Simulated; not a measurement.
# Cs4N: a trial structure relaxed

Where does this trial cell of Cs4N go when cell and atoms are let free?

Computed with an electronic-structure code (DFT PBE, scalar-relativistic, plane waves, PAW, unless a step's input says otherwise).

## Step 1: The system as given

It takes space group Im-3m (No. 229, cubic). The conventional cell has a = 6.488 Å, b = 6.488 Å, c = 6.488 Å, α = 90.00°, β = 90.00°, γ = 90.00°. Cs (site symmetry -3m) is surrounded by 2 N at 2.81 Å. Around N (site symmetry m-3m) lie 8 Cs at 2.81 Å.

As a file:

```
Cs N
1.0
    -3.24394    3.24394    3.24394
     3.24394   -3.24394    3.24394
     3.24394    3.24394   -3.24394
Cs N
4 1
Direct
  0.50000 0.50000 0.50000
  0.00000 0.00000 0.50000
  0.00000 0.50000 0.00000
  0.50000 0.00000 0.00000
  0.00000 0.00000 0.00000
```

The cell is invented: random cell by space group and Wyckoff sites (Im-3m, No. 229). Lengths come from tabulated atomic sizes and are only a guess.

## Step 2: Probe: one point on a coarse mesh

Input file input.yaml:

```yaml
crystal:
  lattice:
    - [-3.24394133, 3.24394133, 3.24394133]
    - [3.24394133, -3.24394133, 3.24394133]
    - [3.24394133, 3.24394133, -3.24394133]
  atoms:
    - { symbol: Cs, position: [0.5, 0.5, 0.5] }
    - { symbol: Cs, position: [0.0, 0.0, 0.5] }
    - { symbol: Cs, position: [0.0, 0.5, 0.0] }
    - { symbol: Cs, position: [0.5, 0.0, 0.0] }
    - { symbol: "N", position: [0.0, 0.0, 0.0] }
basis:
  ecutwfc: 420
kpoints:
  mp_grid: { grid: [4, 4, 4] }
hamiltonian:
  xc: pbe
scf:
  occupations: { method: gaussian, width: 0.1 }
  lower_state_search: "off"
output:
  forces: true
  stress: true
  eigenvalues: true
```

Started as:

```sh
dft run input.yaml --threads 1 --pin off --max-ram 2560MiB --backend cpu --events-out ev --progress --plain --runs-dir out
```

The log of the run (excerpt; [...] marks lines left out):

```text
[...]
SCF converged after 9 iterations
Free energy (F): -23060.934735 eV
[...]
E sigma→0 (E₀):  -23060.930309 eV
Entropy (-TS):   -0.008851 eV (-1.770 meV/atom)
Fermi energy:    11.506988 eV
[...]
--- Forces (eV/Å), atoms counted from 1 ---
  atom   1  Cs     0.00000000     0.00000000    -0.00000000
  atom   2  Cs     0.00000000    -0.00000000     0.00000000
  atom   3  Cs     0.00000000    -0.00000000     0.00000000
  atom   4  Cs     0.00000000    -0.00000000     0.00000000
  atom   5  N     -0.00000000     0.00000000     0.00000000
[...]
--- Stress (GPa, compression-positive) ---
       16.437470       0.000000      -0.000000
        0.000000      16.437470      -0.000000
       -0.000000      -0.000000      16.437470
  P = ⅓ Tr σ = 16.4375 GPa (164.375 kbar)
--- Band table (eV; the first three rows and the last of 8) ---
  k-point 0: bands = ["-12.6613", "-11.2738", "-11.2738", "-11.2738", "-0.6577", "-0.4692", "-0.4692", "-0.4692", "-0.3247", "-0.3247", "-0.3247", "2.8795", "2.8795", "2.8795", "3.8291", "3.8291", "4.2430", "9.6479", "9.6479", "10.3737", "11.5789", "11.5789", "11.5789", "12.5416", [...]
[...]
```

Run time: 5.2 s. Hardware: 1 thread of Intel Xeon at 2.50GHz (Skylake/Cascade Lake), shared host; peak memory 0.39 GiB.

Read-out: pressure 16.4 GPa, largest force 0.00 eV/Å, gap on this mesh none (metal). A guess like this is first relaxed loosely on the coarse mesh.

## Step 3: Spin check on a coarse mesh

Edit input.yaml of step 2 so:

```diff
@@ -10,3 +10,3 @@
     - { symbol: Cs, position: [0.5, 0.0, 0.0] }
-    - { symbol: "N", position: [0.0, 0.0, 0.0] }
+    - { symbol: "N", position: [0.0, 0.0, 0.0], spin: 1.0 }
 basis:
@@ -24 +24,4 @@
   eigenvalues: true
+  populations: true
+magnetization:
+  spin_polarized: true
```

Started as:

```sh
dft run input.yaml --threads 1 --pin off --max-ram 2560MiB --backend cpu --events-out ev --progress --plain --runs-dir out
```

The log of the run:

```text
Warning: RAYON_NUM_THREADS=1 ignored (pool sized by the plan → 1); use --threads N
Engine: dft, x86_64-unknown-linux-gnu
Pseudopotentials: kind: paw
Pseudopotential: Cs, paw, valence charge 9, recommended cutoff 420 eV (normal), Cs.paw
Pseudopotential: N, paw, valence charge 5, recommended cutoff 420 eV (normal), N.paw
Functional definition: PBE
  parameter kappa = 0.804
  parameter beta = 0.06672455060314922
  exchange = pbe_x(kappa = kappa, mu = beta*pi^2/3)
  correlation = pbe_c(beta = beta)
Crystal: 5 atoms, lattice volume = 136.546 Å³
Basis set: ecut = 420 eV, 2659 PW (Γ), exchange–correlation on 80×80×80 points (8 copies of the dense FFT grid, shifted against one another)
Bands: 26, of which v1, the nominal top of the filled ones, is band 21 counted from 1 (20 counted from 0)
Symmetry: 48 space group operations
Space group: Im-3m (ITA 229), of the structure as read, at distance tolerance 5.1e-5 Å
Magnetic group: BNS 229.140 (UNI 1642), of the structure as read, at distance tolerance 5.1e-5 Å
k-points: 8 of 64
Non-local potential: Cs, projectors of the file, l = 0: 3, l = 1: 2, l = 2: 2, l = 3: 2
Non-local potential: N, projectors of the file, l = 0: 2, l = 1: 2, l = 2: 1
PAW form: soft (Blöchl's): semilocal exchange-correlation on the pseudo side does not see the compensation charge
PAW one-centre angular grid: Cs, 194 points (default); XC on 64 Gauss nodes
PAW one-centre angular grid: N, 110 points (default); XC on 64 Gauss nodes
Initial density: superposition of atomic densities (chi_scale 0.1, normalization cell, long waves kept (reshape's long-wave potential 0.00 eV rms))
Starting moments: Σ|m| = 1 μB on 1 of 5 sites
Initial wavefunctions: pseudopotential atomic-orbital guess
Functional: x = pbe(κ = 0.804, μ = 0.2195149727645171), c = pbe(β = 0.06672455060314922)
SCF iter   1: F=—  HF=-23061.064761 eV  |F-HF|=—  |Δ(HF+E_count)|=         —  Δρ=2.06e-2 (↑2.06e-2 ↓1.24e-2)  dr2=1.33e0  dr2_m=3.51e-2  M=0.468 μB ∫|m|=1.012 μB  β_m=0.30  ethr=3.10e-3  ⟨swp⟩=8.1  Hψ=2282  notcnv=0
preconditioner: auto → Kerker (q_TF=auto, 2.233 Å⁻¹)  [metal: Δε(μ)=0.037 eV  Ē_g=9.921 eV  σ=0.100 eV  W_gap=0.20  n_scr=18 (ndim 8)  ℏωp=18.3 eV  f_vac=0.000  D(μ)=2.67/eV (n_scr^D=12)]
spin=Collinear: Kerker preconditioning applied to the charge; magnetization (m = ρ↑ − ρ↓) channel mixes plain (no charge-response kernel on spin).
SCF iter   2: F=—  HF=-23060.917106 eV  |F-HF|=—  |Δ(HF+E_count)|=   1.48e-1  Δρ=7.54e-3 (↑7.54e-3 ↓7.38e-3)  dr2=2.09e-1  dr2_m=3.67e-2  M=0.346 μB ∫|m|=0.892 μB  β_m=0.30  ethr=3.10e-3  ⟨swp⟩=2.0  Hψ=615  notcnv=0
SCF iter   3: F=—  HF=-23060.922870 eV  |F-HF|=—  |Δ(HF+E_count)|=   5.76e-3  Δρ=6.18e-3 (↑6.18e-3 ↓5.52e-3)  dr2=1.31e-1  dr2_m=2.11e-2  M=0.327 μB ∫|m|=0.889 μB  β_m=0.30  ethr=5.11e-4  ⟨swp⟩=1.0  Hψ=403  notcnv=0  defer=2
SCF iter   4: F=—  HF=-23060.910295 eV  |F-HF|=—  |Δ(HF+E_count)|=   1.26e-2  Δρ=3.83e-3 (↑3.83e-3 ↓1.14e-3)  dr2=4.62e-2  dr2_m=4.36e-3  M=0.380 μB ∫|m|=0.943 μB  β_m=1.00  ethr=3.20e-4  ⟨swp⟩=2.1  Hψ=782  notcnv=0  defer=2
SCF iter   5: F=—  HF=-23060.918294 eV  |F-HF|=—  |Δ(HF+E_count)|=   8.00e-3  Δρ=2.83e-3 (↑9.55e-4 ↓2.83e-3)  dr2=2.06e-2  dr2_m=3.60e-3  M=0.245 μB ∫|m|=0.904 μB  β_m=0.30  ethr=1.13e-4  ⟨swp⟩=1.6  Hψ=591  notcnv=0  defer=10
SCF iter   6: F=—  HF=-23060.918435 eV  |F-HF|=—  |Δ(HF+E_count)|=   1.41e-4  Δρ=1.22e-3 (↑1.14e-3 ↓1.22e-3)  dr2=1.48e-3  dr2_m=1.56e-3  M=0.254 μB ∫|m|=0.911 μB  β_m=1.00  ethr=5.02e-5  ⟨swp⟩=1.4  Hψ=433  notcnv=0  defer=12
SCF iter   7: F=—  HF=-23060.920831 eV  |F-HF|=—  |Δ(HF+E_count)|=   2.40e-3  Δρ=1.49e-3 (↑3.63e-4 ↓1.49e-3)  dr2=7.02e-3  dr2_m=8.15e-4  M=0.194 μB ∫|m|=0.892 μB  β_m=0.30  ethr=3.61e-6  ⟨swp⟩=2.4  Hψ=710  notcnv=0  defer=12
SCF iter   8: F=—  HF=-23060.921184 eV  |F-HF|=—  |Δ(HF+E_count)|=   3.53e-4  Δρ=1.35e-3 (↑3.52e-4 ↓1.35e-3)  dr2=5.11e-3  dr2_m=7.56e-4  M=0.182 μB ∫|m|=0.884 μB  β_m=0.30  ethr=3.61e-6  ⟨swp⟩=1.5  Hψ=428  notcnv=0  defer=12
Mixer restart at iter 8: flushing history
spin-set hold released at iteration 8 (site moments contracting): the magnetisation degrees of freedom join the quasi-Newton model from the next iteration; the mixer history was flushed
SCF iter   9: F=—  HF=-23060.921288 eV  |F-HF|=—  |Δ(HF+E_count)|=   1.05e-4  Δρ=1.00e-3 (↑1.00e-3 ↓3.93e-4)  dr2=6.63e-4  dr2_m=5.84e-4  M=0.181 μB ∫|m|=0.880 μB  β_m=0.32  ethr=3.61e-6  ⟨swp⟩=2.0  Hψ=575  notcnv=0  defer=12
[... 33 lines left out ...]
SCF iter  43: F=—  HF=-23060.921532 eV  |F-HF|=—  |Δ(HF+E_count)|=   3.78e-3  Δρ=7.71e-4 (↑7.71e-4 ↓4.84e-4)  dr2=2.42e-4  dr2_m=4.86e-4  M=0.140 μB ∫|m|=0.931 μB  ethr=2.22e-7  ⟨swp⟩=5.5  Hψ=2619  notcnv=0
Mixer restart at iter 43: flushing history
iteration 43: the SCF's residuals had fallen too slowly under its mixing. It goes on by minimising its free energy, and can end on another state than longer mixing would; under `scf.algorithm: density_mixing` no SCF does so, but by `scf.convergence.dm_fallback`
SCF iter  44: F=—  HF=-23060.928957 eV  |F-HF|=—  |Δ(HF+E_count)|=   7.42e-3  Δρ=1.48e-3 (↑6.37e-4 ↓1.48e-3)  dr2=1.18e-3  dr2_m=1.39e-3  M=0.026 μB ∫|m|=0.517 μB  ethr=2.22e-7  ⟨swp⟩=4.8  Hψ=3378  notcnv=0
SCF iter  45: F=—  HF=-23060.934735 eV  |F-HF|=—  |Δ(HF+E_count)|=   5.78e-3  Δρ=2.85e-4 (↑2.85e-4 ↓1.38e-4)  dr2=1.63e-4  dr2_m=2.99e-5  M=0.036 μB ∫|m|=0.125 μB  ethr=2.22e-7  ⟨swp⟩=4.9  Hψ=2028  notcnv=0
SCF iter  46: F=—  HF=-23060.934743 eV  |F-HF|=—  |Δ(HF+E_count)|=   8.56e-6  Δρ=7.77e-5 (↑7.77e-5 ↓3.66e-5)  dr2=3.83e-5  dr2_m=8.18e-7  M=0.026 μB ∫|m|=0.095 μB  ethr=2.22e-7  ⟨swp⟩=3.2  Hψ=1839  notcnv=0
SCF iter  47: F=—  HF=-23060.934741 eV  |F-HF|=—  |Δ(HF+E_count)|=   2.10e-6  Δρ=1.96e-5 (↑1.80e-5 ↓1.96e-5)  dr2=3.31e-7  dr2_m=3.91e-7  M=0.027 μB ∫|m|=0.094 μB  ethr=9.33e-8  ⟨swp⟩=1.9  Hψ=1332  notcnv=0
SCF iter  48: F=—  HF=-23060.934744 eV  |F-HF|=—  |Δ(HF+E_count)|=   3.03e-6  Δρ=1.24e-5 (↑1.01e-5 ↓1.24e-5)  dr2=4.53e-8  dr2_m=1.52e-7  M=0.025 μB ∫|m|=0.084 μB  ethr=2.44e-10  ⟨swp⟩=3.7  Hψ=1924  notcnv=0
SCF iter  49: F=—  HF=-23060.934745 eV  |F-HF|=—  |Δ(HF+E_count)|=   1.16e-6  Δρ=2.69e-6 (↑2.69e-6 ↓1.92e-6)  dr2=1.59e-8  dr2_m=5.09e-9  M=0.023 μB ∫|m|=0.076 μB  ethr=1.10e-10  ⟨swp⟩=2.9  Hψ=1626  notcnv=0
SCF iter  50: F=—  HF=-23060.934745 eV  |F-HF|=—  |Δ(HF+E_count)|=   6.07e-8  Δρ=8.21e-7 (↑7.87e-7 ↓8.21e-7)  dr2=1.21e-9  dr2_m=5.52e-10  M=0.022 μB ∫|m|=0.074 μB  ethr=3.89e-11  ⟨swp⟩=2.1  Hψ=1493  notcnv=0
SCF iter  51: F=—  HF=-23060.934745 eV  |F-HF|=—  |Δ(HF+E_count)|=   4.34e-9  Δρ=6.33e-7 (↑6.33e-7 ↓1.30e-7)  dr2=3.94e-10  dr2_m=1.38e-10  M=0.022 μB ∫|m|=0.073 μB  ethr=2.95e-12  ⟨swp⟩=1.0  Hψ=1194  notcnv=0
Error: SIGTERM received: cancelled by the caller after 51 completed SCF iterations
```

Run time: 93 s. Hardware: 1 thread of Intel Xeon at 2.50GHz (Skylake/Cascade Lake), shared host.

Time ran out before the run ended; nothing from it is used below.

(Continued in part 2 of 3.)
